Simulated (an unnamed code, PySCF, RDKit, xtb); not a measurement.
# Which structure has the formula SiP2NH7?, part 2 of 2

Given the formula SiP2NH7 and nothing else, which arrangement of the atoms is the most stable in the gas at 298.15 K, and what are its properties?

xtb, the unnamed code and PySCF; isolated molecules.

### Step 12. The ranking

Energies in kcal/mol from c962a; G adds the thermal terms to the CCSD(T)/def2-SVP + MP2/def2-TZVPP - MP2/def2-SVP energy. The columns left of the relaxed level are at the tight-binding geometries.

```csv
label,SMILES,spin,GFN2-xTB,HF/STO-3G,r2SCAN-D4/def2-SVP,PBE-D3(BJ)/def2-SVP,HF/def2-SVP,MP2/def2-SVP,CCSD(T)/def2-SVP + MP2/def2-TZVPP - MP2/def2-SVP,G,share at equilibrium,T1
c962a,N[SiH2][P@H]P,singlet,0.0,0.0,0.0,0.0,0.0,0.0,0.0,0.0,58.2 %,0.012
c962b,N[SiH2][P@H]P,singlet,-1.5,0.6,0.2,0.3,0.1,0.0,0.2,0.2,41.8 %,0.012
c448a,PN[SiH2]P,singlet,0.0,0.1,6.9,7.5,1.8,4.6,5.4,4.1,0.1 %,0.012
```

Lowest found: c962a, `N[SiH2][P@H]P`, a singlet of point group C1. Bond lengths: P2–P3 2.261 Å, N1–Si4 1.744 Å, P2–Si4 2.296 Å, N1–H5 1.023 Å, N1–H6 1.023 Å, Si4–H7 1.505 Å, Si4–H8 1.505 Å, P2–H9 1.444 Å, P3–H10 1.443 Å, P3–H11 1.446 Å. Some angles: P3–P2–Si4 94.7°, N1–Si4–P2 113.6°, P2–P3–H10 95.0°, P2–P3–H11 93.4°, P3–P2–H9 95.2°, Si4–P2–H9 92.3°, N1–Si4–H7 109.8°, N1–Si4–H8 105.9°, P2–Si4–H7 105.5°, P2–Si4–H8 111.5°.

```xyz
11

N    -1.2600   -1.7531    1.6921
P     0.7313    0.6408    0.3407
P     2.3508   -0.0759    1.7459
Si   -1.0008   -0.0289    1.6915
H    -1.4010   -2.2449    0.8059
H    -0.7051   -2.3249    2.3332
H    -2.2211    0.6703    1.1558
H    -0.7606    0.3517    3.1279
H     0.6937    1.9873    0.8604
H     3.1775   -0.6431    0.7080
H     1.7077   -1.3511    1.9730
```

### Step 13. Density, orbitals and dipole (PBE0/def2-TZVPD)

input.yaml

```yaml
basis:
  gaussian: {orbitals: def2-TZVPD}
crystal:
  periodic: [false, false, false]
  atoms:
    - {symbol: N, position_ang: [-1.260043, -1.753113, 1.692096]}
    - {symbol: P, position_ang: [0.731267, 0.640781, 0.340727]}
    - {symbol: P, position_ang: [2.350844, -0.075928, 1.745943]}
    - {symbol: Si, position_ang: [-1.000833, -0.028935, 1.691519]}
    - {symbol: H, position_ang: [-1.400954, -2.244918, 0.805852]}
    - {symbol: H, position_ang: [-0.705124, -2.324910, 2.333152]}
    - {symbol: H, position_ang: [-2.221073, 0.670295, 1.155807]}
    - {symbol: H, position_ang: [-0.760641, 0.351743, 3.127892]}
    - {symbol: H, position_ang: [0.693734, 1.987336, 0.860428]}
    - {symbol: H, position_ang: [3.177538, -0.643080, 0.708008]}
    - {symbol: H, position_ang: [1.707746, -1.351080, 1.972977]}
hamiltonian: {xc: pbe0}
output: {forces: true, orbitals: {seedname: orbitals}}
```

Command:

```
$ dft run input.yaml --threads 2 --pin off --max-ram 4350MiB --events-out events.jsonl --progress --plain --runs-dir runs
```

What it wrote, shortened:

```text
Warning: RAYON_NUM_THREADS=2 ignored (pool sized by the plan → 2); use --threads N
Functional definition: PBE0
  name "PBE0"
[...]
1416 factors; their error is unknown
[...]
mean field -28049.44086104 eV, -1030.7979390492 hartree, gradient 3.4e-5 eV, S^2 0.000000; 0 other end points of the search recorded, 0 dependent functions left out
[...]
reference -28049.44090131 eV, -1030.7979405293 hartree; 29, 29 occupied and 200, 200 virtual orbitals, 1416 factors
[...]
Atom 6 at    -2.221073     0.670295     1.155807 Å, force     0.250822    -0.171270     0.123224 eV/Å
Atom 7 at    -0.760641     0.351743     3.127892 Å, force    -0.040724    -0.078887    -0.314491 eV/Å
Atom 8 at     0.693734     1.987336     0.860428 Å, force     0.000528    -0.371361    -0.150679 eV/Å
Atom 9 at     3.177538    -0.643080     0.708008 Å, force    -0.213506     0.182317     0.315075 eV/Å
Atom 10 at     1.707746    -1.351080     1.972977 Å, force     0.237703     0.383494    -0.014500 eV/Å
Dipole moment:    -0.005955    -0.263812    -0.021547 e Å
```

It took 11 s on 2 threads of Arm Neoverse V1, shared host; peak memory 0.68 GiB.

### Step 14. Frequencies after a tight-binding relaxation (GFN2-xTB)

start.xyz

```xyz
11
c962a
N     -1.260043    -1.753113     1.692096
P      0.731267     0.640781     0.340727
P      2.350844    -0.075928     1.745943
Si    -1.000833    -0.028935     1.691519
H     -1.400954    -2.244918     0.805852
H     -0.705124    -2.324910     2.333152
H     -2.221073     0.670295     1.155807
H     -0.760641     0.351743     3.127892
H      0.693734     1.987336     0.860428
H      3.177538    -0.643080     0.708008
H      1.707746    -1.351080     1.972977
```

Command:

```
$ xtb start.xyz --gfn 2 --ohess tight
```

What it wrote, shortened:

```text
[...]
         ::                     SUMMARY                     ::
         :::::::::::::::::::::::::::::::::::::::::::::::::::::
         :: total energy             -13.275895297804 Eh    ::
         :: gradient norm              0.000547356209 Eh/a0 ::
         :: HOMO-LUMO gap              4.035995245630 eV    ::
         ::.................................................::
         :: SCC energy               -13.390145033189 Eh    ::
         :: -> isotropic ES            0.027264045310 Eh    ::
         :: -> anisotropic ES          0.001241735281 Eh    ::
         :: -> anisotropic XC          0.005501423548 Eh    ::
         :: -> dispersion             -0.008154846177 Eh    ::
         :: repulsion energy           0.114249735385 Eh    ::
         :: add. restraining           0.000000000000 Eh    ::
         :: total charge              -0.000000000000 e     ::
         :::::::::::::::::::::::::::::::::::::::::::::::::::::
[...]
          | TOTAL ENERGY              -13.275895297810 Eh   |
          | TOTAL ENTHALPY            -13.198113028248 Eh   |
          | TOTAL FREE ENERGY         -13.240425712448 Eh   |
          | GRADIENT NORM               0.000547387835 Eh/α |
[...]
```

### Step 15. Electronic excitations (TD-CAM-B3LYP/def2-SVPD)

An in-house driver calls PySCF's response routines at TD-CAM-B3LYP/def2-SVPD; it has no typed input.

What it wrote:

```text
coarse grid: 10280 points
cycle   1  E = -1030.6838739273  dE = -1.073e-01  |g| = 3.656e-01  |ddm| = 3.618e+00
cycle   2  E = -1030.6841508245  dE = -2.769e-04  |g| = 3.984e-01  |ddm| = 1.281e+00
cycle   3  E = -1030.7187491422  dE = -3.460e-02  |g| = 3.968e-02  |ddm| = 5.999e-01
cycle   4  E = -1030.7191891676  dE = -4.400e-04  |g| = 1.175e-02  |ddm| = 9.197e-02
cycle   5  E = -1030.7192413358  dE = -5.217e-05  |g| = 3.596e-03  |ddm| = 3.612e-02
cycle   6  E = -1030.7192468832  dE = -5.547e-06  |g| = 6.870e-04  |ddm| = 8.940e-03
final grid: 84376 points
cycle   7  E = -1030.8355279411  dE = -7.750e-06  |g| = 2.271e-03  |ddm| = 2.253e-02
cycle   8  E = -1030.8355276143  dE =  3.268e-07  |g| = 2.701e-03  |ddm| = 5.947e-03
cycle   9  E = -1030.8355291785  dE = -1.564e-06  |g| = 1.276e-04  |ddm| = 3.549e-03
cycle  10  E = -1030.8355291836  dE = -5.137e-09  |g| = 8.828e-05  |ddm| = 4.195e-04
cycle  11  E = -1030.8355291865  dE = -2.859e-09  |g| = 9.478e-06  |ddm| = 1.806e-04
cycle  12  E = -1030.8355291865  dE = -6.094e-11  |g| = 4.192e-06  |ddm| = 3.204e-05
converged SCF energy = -1030.8355291865

Static polarisability (au): isotropic 93.709, principal 78.161 91.869 111.096

Singlet excitations
state   eV       nm        f      main configurations
  1   5.4992    225.5   0.09847   H->L 0.86
  2   5.8231    212.9   0.01292   H->L+1 0.73, H->L+2 0.10
  3   5.9452    208.5   0.02340   H->L+2 0.68, H-1->L+1 0.09
  4   6.2145    199.5   0.00442   H-1->L+1 0.49, H->L+3 0.37
  5   6.2758    197.6   0.08503   H-1->L 0.58, H->L+4 0.14, H-1->L+1 0.10
  6   6.4244    193.0   0.05535   H->L+3 0.40, H-1->L 0.17, H-1->L+1 0.09
  7   6.6963    185.2   0.00642   H->L+4 0.47, H-1->L+2 0.28
  8   6.9252    179.0   0.16331   H-1->L+2 0.52, H->L+4 0.18

Triplet excitations (Tamm-Dancoff, eV): 4.4425 5.2101 5.3162
```

The roots found:

```csv
excited state,energy (eV),strength
1,5.499,0.0985
2,5.823,0.0129
3,5.945,0.0234
4,6.215,0.0044
5,6.276,0.0850
6,6.424,0.0554
7,6.696,0.0064
8,6.925,0.1633
```

### Step 16. NMR shieldings (GIAO PBE0/pcSseg-1)

An in-house driver calls PySCF's response routines at GIAO PBE0/pcSseg-1; it has no typed input.

What it wrote:

```text
coarse grid: 10280 points
cycle   1  E = -1030.6348800925  dE = -4.865e-02  |g| = 3.918e-01  |ddm| = 2.909e+00
cycle   2  E = -1030.6062220342  dE =  2.866e-02  |g| = 5.326e-01  |ddm| = 7.693e-01
cycle   3  E = -1030.6676189281  dE = -6.140e-02  |g| = 4.767e-02  |ddm| = 4.903e-01
cycle   4  E = -1030.6681535309  dE = -5.346e-04  |g| = 1.485e-02  |ddm| = 7.697e-02
cycle   5  E = -1030.6682155900  dE = -6.206e-05  |g| = 4.240e-03  |ddm| = 3.023e-02
cycle   6  E = -1030.6682211121  dE = -5.522e-06  |g| = 1.170e-03  |ddm| = 8.347e-03
final grid: 84376 points
cycle   7  E = -1030.6879561088  dE = -1.411e-05  |g| = 5.902e-03  |ddm| = 2.135e-02
cycle   8  E = -1030.6879480842  dE =  8.025e-06  |g| = 8.516e-03  |ddm| = 1.257e-02
cycle   9  E = -1030.6879638569  dE = -1.577e-05  |g| = 4.489e-04  |ddm| = 7.172e-03
cycle  10  E = -1030.6879638998  dE = -4.287e-08  |g| = 1.317e-04  |ddm| = 7.364e-04
cycle  11  E = -1030.6879639044  dE = -4.617e-09  |g| = 4.342e-05  |ddm| = 2.417e-04
cycle  12  E = -1030.6879639050  dE = -5.998e-10  |g| = 9.100e-06  |ddm| = 7.711e-05
converged SCF energy = -1030.6879639050

GIAO shielding tensors (ppm)
atom      isotropic    diamagn.    paramagn.     s11        s22        s33       span
  0 N      260.682     318.689     -58.007    229.018    248.711    304.317     75.299
  1 P      547.342     968.494    -421.152    468.217    558.047    615.762    147.545
  2 P      531.147     965.919    -434.772    440.857    562.269    590.316    149.459
  3 Si     375.969     879.309    -503.340    318.778    390.161    418.969    100.192
  4 H       31.416      31.869      -0.454     24.050     27.024     43.174     19.124
  5 H       30.295      29.291       1.004     23.069     27.141     40.676     17.607
  6 H       25.860      28.734      -2.874     21.506     24.559     31.515     10.009
  7 H       26.210      28.374      -2.165     22.015     25.364     31.251      9.236
  8 H       29.512      30.032      -0.520     24.092     26.540     37.904     13.812
  9 H       28.384      29.346      -0.963     22.658     25.703     36.790     14.132
 10 H       28.793      30.458      -1.665     23.296     28.859     34.225     10.928
```

Isotropic shieldings, averaged over atoms that the bond graph makes equivalent (absolute, not shifts):

```csv
atoms,shielding (ppm)
N1,260.7
P2,547.3
P3,531.1
Si4,376.0
"H5, H6",30.86
"H7, H8",26.03
H9,29.51
"H10, H11",28.59
```

### Step 17. The cation at the same geometry (PBE0/def2-TZVPD)

input.yaml: that of step 13 with these lines changed.

```diff
@@ -1,3 +1 @@
-basis:
-  gaussian: {orbitals: def2-TZVPD}
 crystal:
@@ -16,3 +14,10 @@
     - {symbol: H, position_ang: [1.707746, -1.351080, 1.972977]}
-hamiltonian: {xc: pbe0}
-output: {forces: true, orbitals: {seedname: orbitals}}
+basis:
+  gaussian:
+    orbitals: def2-TZVPD
+total_charge: 1
+magnetization:
+  spin_polarized: true
+  initial_magnetization: 1
+hamiltonian:
+  xc: pbe0
```

Command:

```
$ dft run input.yaml --threads 2 --pin off --max-ram 4350MiB --events-out events.jsonl --progress --plain --runs-dir runs
```

What it wrote, shortened:

```text
Warning: RAYON_NUM_THREADS=2 ignored (pool sized by the plan → 2); use --threads N
[... 2 set-up lines as earlier in the session ...]
[...]
1416 factors; their error is unknown
[...]
mean field -28040.77321369 eV, -1030.4794088843 hartree, gradient 3.4e-5 eV, S^2 0.761427; 2 other end points of the search recorded, 0 dependent functions left out
reference -28040.77325057 eV, -1030.4794102398 hartree; 29, 28 occupied and 200, 201 virtual orbitals, 1416 factors
Total energy: -28040.77325057 eV, -1030.4794102398 hartree
```

It took 20 s on 2 threads of Arm Neoverse V1, shared host; peak memory 0.84 GiB.

Difference from the parent: 8.67 eV.

### Step 18. The anion at the same geometry (PBE0/def2-TZVPD)

input.yaml: that of step 17 with these lines changed.

```diff
@@ -3,3 +3,3 @@
   atoms:
-    - {symbol: N, position_ang: [-1.260043, -1.753113, 1.692096]}
+    - {symbol: "N", position_ang: [-1.260043, -1.753113, 1.692096]}
     - {symbol: P, position_ang: [0.731267, 0.640781, 0.340727]}
@@ -15,9 +15,6 @@
 basis:
-  gaussian:
-    orbitals: def2-TZVPD
-total_charge: 1
-magnetization:
-  spin_polarized: true
-  initial_magnetization: 1
-hamiltonian:
-  xc: pbe0
+  gaussian: {orbitals: def2-TZVPD}
+total_charge: -1
+magnetization: {spin_polarized: true, initial_magnetization: 1}
+hamiltonian: {xc: pbe0}
+scf: {lower_state_search: off}
```

Command:

```
$ dft run input.yaml --threads 2 --pin off --max-ram 4350MiB --events-out events.jsonl --progress --plain --runs-dir runs
```

What it wrote, shortened:

```text
Warning: RAYON_NUM_THREADS=2 ignored (pool sized by the plan → 2); use --threads N
[... 2 set-up lines as earlier in the session ...]
[...]
1416 factors; their error is unknown
[...]
mean field -28048.63128239 eV, -1030.7681875826 hartree, gradient 4.2e-6 eV, S^2 0.751645; 0 other end points of the search recorded, 0 dependent functions left out
reference -28048.63132792 eV, -1030.7681892558 hartree; 30, 29 occupied and 199, 200 virtual orbitals, 1416 factors
Total energy: -28048.63132792 eV, -1030.7681892558 hartree
Checks for a lower state left out: stability, starts, cluster_reference, orbital_swaps, neighbouring_geometries, increment
```

Run time: 19 s. Hardware: 2 threads of Arm Neoverse V1, shared host; peak memory 0.75 GiB.

Parent less the species with the added electron: -0.81 eV. The extra electron isn't bound at this geometry, so the number measures the basis, not the molecule.

### Step 19. The triplet at the same geometry (PBE0/def2-TZVPD)

input.yaml: that of step 18 with these lines changed.

```diff
@@ -3,3 +3,3 @@
   atoms:
-    - {symbol: "N", position_ang: [-1.260043, -1.753113, 1.692096]}
+    - {symbol: N, position_ang: [-1.260043, -1.753113, 1.692096]}
     - {symbol: P, position_ang: [0.731267, 0.640781, 0.340727]}
@@ -15,6 +15,8 @@
 basis:
-  gaussian: {orbitals: def2-TZVPD}
-total_charge: -1
-magnetization: {spin_polarized: true, initial_magnetization: 1}
-hamiltonian: {xc: pbe0}
-scf: {lower_state_search: off}
+  gaussian:
+    orbitals: def2-TZVPD
+magnetization:
+  spin_polarized: true
+  initial_magnetization: 2
+hamiltonian:
+  xc: {name: PBE0}
```

Command:

```
$ dft run input.yaml --threads 2 --pin off --max-ram 4350MiB --events-out events.jsonl --progress --plain --runs-dir runs
```

What it wrote, shortened:

```text
Warning: RAYON_NUM_THREADS=2 ignored (pool sized by the plan → 2); use --threads N
[... 2 set-up lines as earlier in the session ...]
[...]
1416 factors; their error is unknown
[...]
mean field -28045.20810149 eV, -1030.6423880050 hartree, gradient 4.9e-5 eV, S^2 2.010515; 6 other end points of the search recorded, 0 dependent functions left out
reference -28045.20814903 eV, -1030.6423897520 hartree; 30, 28 occupied and 199, 201 virtual orbitals, 1416 factors
Total energy: -28045.20814903 eV, -1030.6423897520 hartree
```

Run time: 25 s. Hardware: 2 threads of Arm Neoverse V1, shared host; peak memory 0.84 GiB.

It lies 4.23 eV above the singlet.

### Step 20. Outcome

What follows sums up all 2 parts.

| quantity | value |
| --- | --- |
| lowest structure found | N[SiH2][P@H]P, singlet, C1 |
| next finalist | N[SiH2][P@H]P, singlet, 0.2 kcal/mol higher in G |
| share at equilibrium, among the finalists | 58.2 % |
| funnel | 89 starts, 82 minima at GFN2-xTB, 19 screening runs, 6 relaxed, 3 ranked |
| harmonic wavenumbers, lowest and highest (PBE-D3(BJ)/def2-SVP) | 63 and 3588 cm⁻¹ |
| rotational constants, same geometry | 0.1601, 0.06149, 0.0507 cm⁻¹ |
| dipole moment (PBE0/def2-TZVPD) | 1.27 D |
| HOMO energy (PBE0/def2-TZVPD) | -6.88 eV |
| LUMO energy (PBE0/def2-TZVPD) | -0.51 eV |
| HOMO–LUMO gap (PBE0/def2-TZVPD) | 6.37 eV |
| lowest excitation (TD-CAM-B3LYP/def2-SVPD) | 5.50 eV (f = 0.098) |
| strongest of the states computed, same level | 6.93 eV (f = 0.163) |
| lowest triplet excitation, same level, Tamm-Dancoff | 4.44 eV |
| vertical ionisation energy | 8.67 eV |
| vertical electron affinity | -0.81 eV (unbound: the value depends on the basis) |
| vertical triplet less singlet | +4.23 eV |

In words: The lowest structure found is `N[SiH2][P@H]P`. The next finalist is drawn with the same bonds. At 0.2 kcal/mol the two aren't resolved. HF/STO-3G, r2SCAN-D4/def2-SVP, PBE-D3(BJ)/def2-SVP, HF/def2-SVP and MP2/def2-SVP already put its bonding pattern lowest among the structures in one piece; GFN2-xTB favours the singlet [SiH3]N[P@H]P (c850b, not a finalist). 15 minima inside the window were never screened. The search is not exhaustive (a finite list of starts, one conformer a finalist), so a lower isomer can't be ruled out. Patterns outside the rules of the enumeration were met only by chance. The lowest isomer need not be the one that is made and kept in a bottle, which depends on barriers.
